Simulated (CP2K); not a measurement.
# [SiCl3]+ (SMILES Cl[Si+](Cl)Cl): Pade/pc-1 (dipole form VELOCITY, lebedev grid 110, ngrids 4, radial grid 75)

Aim: the energy difference between two shapes of [SiCl3]+ at Pade/pc-1 (dipole form VELOCITY, lebedev grid 110, ngrids 4, radial grid 75), from 2 runs. 

The calculation is run with CP2K 2026.2.

1 further run of the same task is left out (set aside as unsound or not needed). Runs told in other sessions of the task aren't counted.

## Step 1: The molecule

The species is [SiCl3]+ (4 atoms), meant as a singlet with charge +1. As SMILES, `Cl[Si+](Cl)Cl`. The shape is that of a PBE0-D4/def2-TZVP optimisation.

Bond lengths: Cl1–Si2 1.947 Å, Si2–Cl3 1.947 Å, Si2–Cl4 1.947 Å. Angles: Cl1–Si2–Cl3 120.0°, Cl1–Si2–Cl4 120.0°, Cl3–Si2–Cl4 120.0°.

## Step 2: The excited states at Pade/pc-1 (dipole form VELOCITY, lebedev grid 110, ngrids 4, radial grid 75)

The input, molecule.xyz:

```xyz
4

Cl    -1.556000    -0.622300     0.990900
Si     0.000000    -0.000100    -0.000100
Cl     1.772000    -0.669600     0.449500
Cl    -0.216000     1.292000    -1.440300
```

The input, gas.inp:

```
&GLOBAL
 PROJECT_NAME gas
 RUN_TYPE ENERGY
 PRINT_LEVEL MEDIUM
&END GLOBAL

&FORCE_EVAL
 METHOD QS
 &DFT
  BASIS_SET_FILE_NAME EMSL_BASIS_SETS
  POTENTIAL_FILE_NAME POTENTIAL
  CHARGE 1
  MULTIPLICITY 1
  &QS
   METHOD GAPW
   EPS_DEFAULT 1.0E-10
  &END QS
  &MGRID
   CUTOFF 220
   REL_CUTOFF 60
   NGRIDS 4
  &END MGRID
  &POISSON
   PERIODIC NONE
   POISSON_SOLVER WAVELET
  &END POISSON
  &SCF
   SCF_GUESS ATOMIC
   EPS_SCF 5.0E-07
   MAX_SCF 40
   &OT ON
    MINIMIZER DIIS
    PRECONDITIONER FULL_ALL
   &END OT
   &OUTER_SCF
    EPS_SCF 5.0E-07
    MAX_SCF 6
   &END OUTER_SCF
  &END SCF
  &XC
   &XC_FUNCTIONAL
    &PADE
    &END PADE
   &END XC_FUNCTIONAL
  &END XC
  &PRINT
   &MOMENTS
    PERIODIC F
    REFERENCE COM
    MAX_MOMENT 1
   &END MOMENTS
   &MO_CUBES
    NLUMO 3
    NHOMO -1
    WRITE_CUBE F
   &END MO_CUBES
   &HIRSHFELD OFF
   &END HIRSHFELD
  &END PRINT
 &END DFT
 &SUBSYS
  &CELL
   ABC [angstrom] 10.3 10.3 10.3
   PERIODIC NONE
  &END CELL
  &TOPOLOGY
   COORD_FILE_NAME molecule.xyz
   COORD_FILE_FORMAT XYZ
   &CENTER_COORDINATES
   &END CENTER_COORDINATES
  &END TOPOLOGY
  &KIND Cl
   BASIS_SET pc-1
   POTENTIAL ALL
   LEBEDEV_GRID 110
   RADIAL_GRID 75
  &END KIND
  &KIND Si
   BASIS_SET pc-1
   POTENTIAL ALL
   LEBEDEV_GRID 110
   RADIAL_GRID 75
  &END KIND
 &END SUBSYS
 &PROPERTIES
  &TDDFPT
   NSTATES 5
   MAX_ITER 50
   CONVERGENCE [eV] 1.0E-04
   &DIPOLE_MOMENTS
    DIPOLE_FORM VELOCITY
   &END DIPOLE_MOMENTS
  &END TDDFPT
 &END PROPERTIES
&END FORCE_EVAL
```

The run is started by

```bash
OMP_NUM_THREADS=1 cp2k.psmp -i gas.inp > gas.out 2>&1
```

Log:

```text
CP2K| version string:                                       CP2K version 2026.2
[...]
 GLOBAL| Method name                                                        CP2K
[...]
 GLOBAL| Run type                                                         ENERGY
[...]
 DFT| Spin restricted Kohn-Sham (RKS) calculation                            RKS
 DFT| Multiplicity                                                             1
[...]
 DFT| Charge                                                                   1
[...]
 FUNCTIONAL| PADE:
 QS| Method:                                                                GAPW
[...]
 QS| Density cutoff [a.u.]:                                                110.0
[...]
 QS| Relative density cutoff [a.u.]:                                        30.0
[...]
                             - Atoms:                                          4
[...]
                             - Spherical basis functions:                     72
[...]
 Number of electrons:                                                         64
[...]
     1 OT DIIS     0.15E+00    0.5     0.42712946     -1610.7725268161 -1.61E+03
[...]
     8 OT DIIS     0.15E+00    0.3     0.00000011     -1664.3293527604 -1.27E-11
  *** SCF run converged in     8 steps ***
[...]
  Overlap energy of the core charge distribution:               0.00000018462882
  Self energy of the core charge distribution:               -722.18768643485532
  Core Hamiltonian energy:                                   -958.99893609693231
  Hartree energy:                                             122.34102532744234
  Exchange-correlation energy:                                -19.81111991698124
[...]
                     Mulliken Population Analysis
 #  Atom  Element  Kind  Atomic population                           Net charge
       1     Cl       1         16.959665                              0.040335
       2     Si       2         13.121007                              0.878993
       3     Cl       1         16.959663                              0.040337
       4     Cl       1         16.959665                              0.040335
 # Total charge                             64.000000                  1.000000
[...]
  Dipole moment [Debye]
    X=  0.3578622E-04 Y= -0.3757197E-03 Z= -0.3982623E-03  Total=      0.0005487
[...]
 HOMO - LUMO gap [eV] :    4.766912
[...]
 TDDFPT|                               1        72        32        40        72
[...]
 TDDFPT|      1       4.86426   2.6222E-08 -7.5881E-08 -1.7753E-08   2.52137E-14
 TDDFPT|      2       5.35565   4.0335E-06 -4.0253E-06  3.9215E-06   1.62079E-10
 TDDFPT|      3       5.79264   1.0409E-04  5.4766E-05 -8.1221E-05   6.39817E-08
 TDDFPT|      4       5.79267  -9.1450E-05  7.9205E-05 -7.5379E-05   6.36315E-08
 TDDFPT|      5       5.99029  -2.2167E-04 -1.0298E-04  1.6014E-04   2.58585E-07
[...]
 ENERGY| Total FORCE_EVAL ( QS ) energy [hartree]          -1664.329352760400070
[...]
```

Run time: 34 s. Hardware: 1 thread of Arm Neoverse V2, shared host; peak memory 0.52 GiB.

The roots found:

```csv
excited state,energy (eV),strength
1,4.864,0.0000
2,5.356,0.0000
3,5.793,0.0000
4,5.793,0.0000
5,5.990,0.0000
```

## Step 3: The distorted shape, same level

The input, molecule.xyz:

```xyz
4

Cl    -1.589631    -0.644646     0.886697
Si     0.012806     0.047355     0.061150
Cl     1.613234    -0.809122     0.512534
Cl    -0.212110     1.246087    -1.546581
```

The input, molecule.inp:

```
&GLOBAL
   PROJECT_NAME molecule
   RUN_TYPE ENERGY
   PRINT_LEVEL MEDIUM
&END GLOBAL

&FORCE_EVAL
   METHOD QS
   &DFT
      BASIS_SET_FILE_NAME EMSL_BASIS_SETS
      POTENTIAL_FILE_NAME POTENTIAL
      CHARGE 1
      MULTIPLICITY 1
      &QS
         METHOD GAPW
         EPS_DEFAULT 1.0E-10
      &END QS
      &MGRID
         CUTOFF 220
         REL_CUTOFF 60
         NGRIDS 4
      &END MGRID
      &POISSON
         PERIODIC NONE
         POISSON_SOLVER WAVELET
      &END POISSON
      &SCF
         SCF_GUESS ATOMIC
         EPS_SCF 5.0E-07
         MAX_SCF 40
         &OT ON
            MINIMIZER DIIS
            PRECONDITIONER FULL_ALL
         &END OT
         &OUTER_SCF
            EPS_SCF 5.0E-07
            MAX_SCF 6
         &END OUTER_SCF
      &END SCF
      &XC
         &XC_FUNCTIONAL
            &PADE
            &END PADE
         &END XC_FUNCTIONAL
      &END XC
      &PRINT
         &MOMENTS
            PERIODIC F
            REFERENCE COM
            MAX_MOMENT 1
         &END MOMENTS
         &MO_CUBES
            NLUMO 3
            NHOMO -1
            WRITE_CUBE F
         &END MO_CUBES
         &HIRSHFELD OFF
         &END HIRSHFELD
      &END PRINT
   &END DFT
   &SUBSYS
      &CELL
         ABC [angstrom] 10.2 10.2 10.2
         PERIODIC NONE
      &END CELL
      &TOPOLOGY
         COORD_FILE_NAME molecule.xyz
         COORD_FILE_FORMAT XYZ
         &CENTER_COORDINATES
         &END CENTER_COORDINATES
      &END TOPOLOGY
      &KIND Cl
         BASIS_SET pc-1
         POTENTIAL ALL
         LEBEDEV_GRID 110
         RADIAL_GRID 75
      &END KIND
      &KIND Si
         BASIS_SET pc-1
         POTENTIAL ALL
         LEBEDEV_GRID 110
         RADIAL_GRID 75
      &END KIND
   &END SUBSYS
   &PROPERTIES
      &TDDFPT
         NSTATES 5
         MAX_ITER 50
         CONVERGENCE [eV] 1.0E-04
         &DIPOLE_MOMENTS
            DIPOLE_FORM VELOCITY
         &END DIPOLE_MOMENTS
      &END TDDFPT
   &END PROPERTIES
&END FORCE_EVAL
```

The run is started by

```bash
OMP_NUM_THREADS=1 cp2k.psmp -i molecule.inp > molecule.out 2>&1
```

Log:

```text
CP2K| version string:                                       CP2K version 2026.2
[...]
 GLOBAL| Method name                                                        CP2K
[...]
 GLOBAL| Run type                                                         ENERGY
[...]
 DFT| Spin restricted Kohn-Sham (RKS) calculation                            RKS
 DFT| Multiplicity                                                             1
[...]
 DFT| Charge                                                                   1
[...]
 FUNCTIONAL| PADE:
 QS| Method:                                                                GAPW
[...]
 QS| Density cutoff [a.u.]:                                                110.0
[...]
 QS| Relative density cutoff [a.u.]:                                        30.0
[...]
                             - Atoms:                                          4
[...]
                             - Spherical basis functions:                     72
[...]
 Number of electrons:                                                         64
[...]
     1 OT DIIS     0.15E+00    0.5     0.44938368     -1606.1432983829 -1.61E+03
[...]
     8 OT DIIS     0.15E+00    0.3     0.00000007     -1664.3205828824  1.03E-10
  *** SCF run converged in     8 steps ***
[...]
  Overlap energy of the core charge distribution:               0.00000038009200
  Self energy of the core charge distribution:               -722.18768643485532
  Core Hamiltonian energy:                                   -958.96171978268728
  Hartree energy:                                             122.30709988667823
  Exchange-correlation energy:                                -19.82222886049500
[...]
                     Mulliken Population Analysis
 #  Atom  Element  Kind  Atomic population                           Net charge
       1     Cl       1         16.958972                              0.041028
       2     Si       2         13.131250                              0.868750
       3     Cl       1         16.916857                              0.083143
       4     Cl       1         16.992921                              0.007079
 # Total charge                             64.000000                  1.000000
[...]
  Dipole moment [Debye]
    X=  0.5160032E+00 Y=  0.7765789E-01 Z=  0.5659143E+00  Total=      0.7697721
[...]
 HOMO - LUMO gap [eV] :    4.170053
[...]
 TDDFPT|                               1        72        32        40        72
[...]
 TDDFPT|      1       4.30213  -2.1789E-03 -3.1552E-03  4.4562E-03   1.45734E-04
 TDDFPT|      2       5.10195  -3.3595E-02  6.5311E-03 -1.2957E-03   4.17073E-03
 TDDFPT|      3       5.11688   4.3096E-03  1.6659E-02 -1.7696E-02   2.15995E-03
 TDDFPT|      4       5.61943   6.7414E-03  2.3701E-03 -4.2240E-03   2.22446E-04
 TDDFPT|      5       5.70292   4.9678E-03  1.8848E-02 -2.8227E-02   3.74295E-03
[...]
 ENERGY| Total FORCE_EVAL ( QS ) energy [hartree]          -1664.320582882369308
[...]
```

It took 26 s on 1 thread of Arm Neoverse V2, shared host; peak memory 0.52 GiB.

The roots found:

```csv
excited state,energy (eV),strength
1,4.302,0.0001
2,5.102,0.0042
3,5.117,0.0022
4,5.619,0.0002
5,5.703,0.0037
```

## Step 4: Summary of results

At Pade/pc-1 (dipole form VELOCITY, lebedev grid 110, ngrids 4, radial grid 75):

| quantity | value |
| --- | --- |
| first shape: total energy | -1664.32935 Eh |
| first shape: HOMO energy | -14.34 eV |
| first shape: LUMO energy | -9.57 eV |
| first shape: HOMO–LUMO gap | 4.77 eV |
| first shape: lowest excitation energy | 4.86 eV |
| distorted shape: total energy | -1664.32058 Eh |
| distorted shape: HOMO energy | -14.26 eV |
| distorted shape: LUMO energy | -10.09 eV |
| distorted shape: HOMO–LUMO gap | 4.17 eV |
| distorted shape: lowest excitation energy | 4.30 eV |
| energy change with the atoms displaced | 0.239 eV |

In words: With the atoms displaced the energy rises by 0.24 eV (23.0 kJ/mol). The first shape isn't relaxed at this level, so the change isn't measured from a minimum.
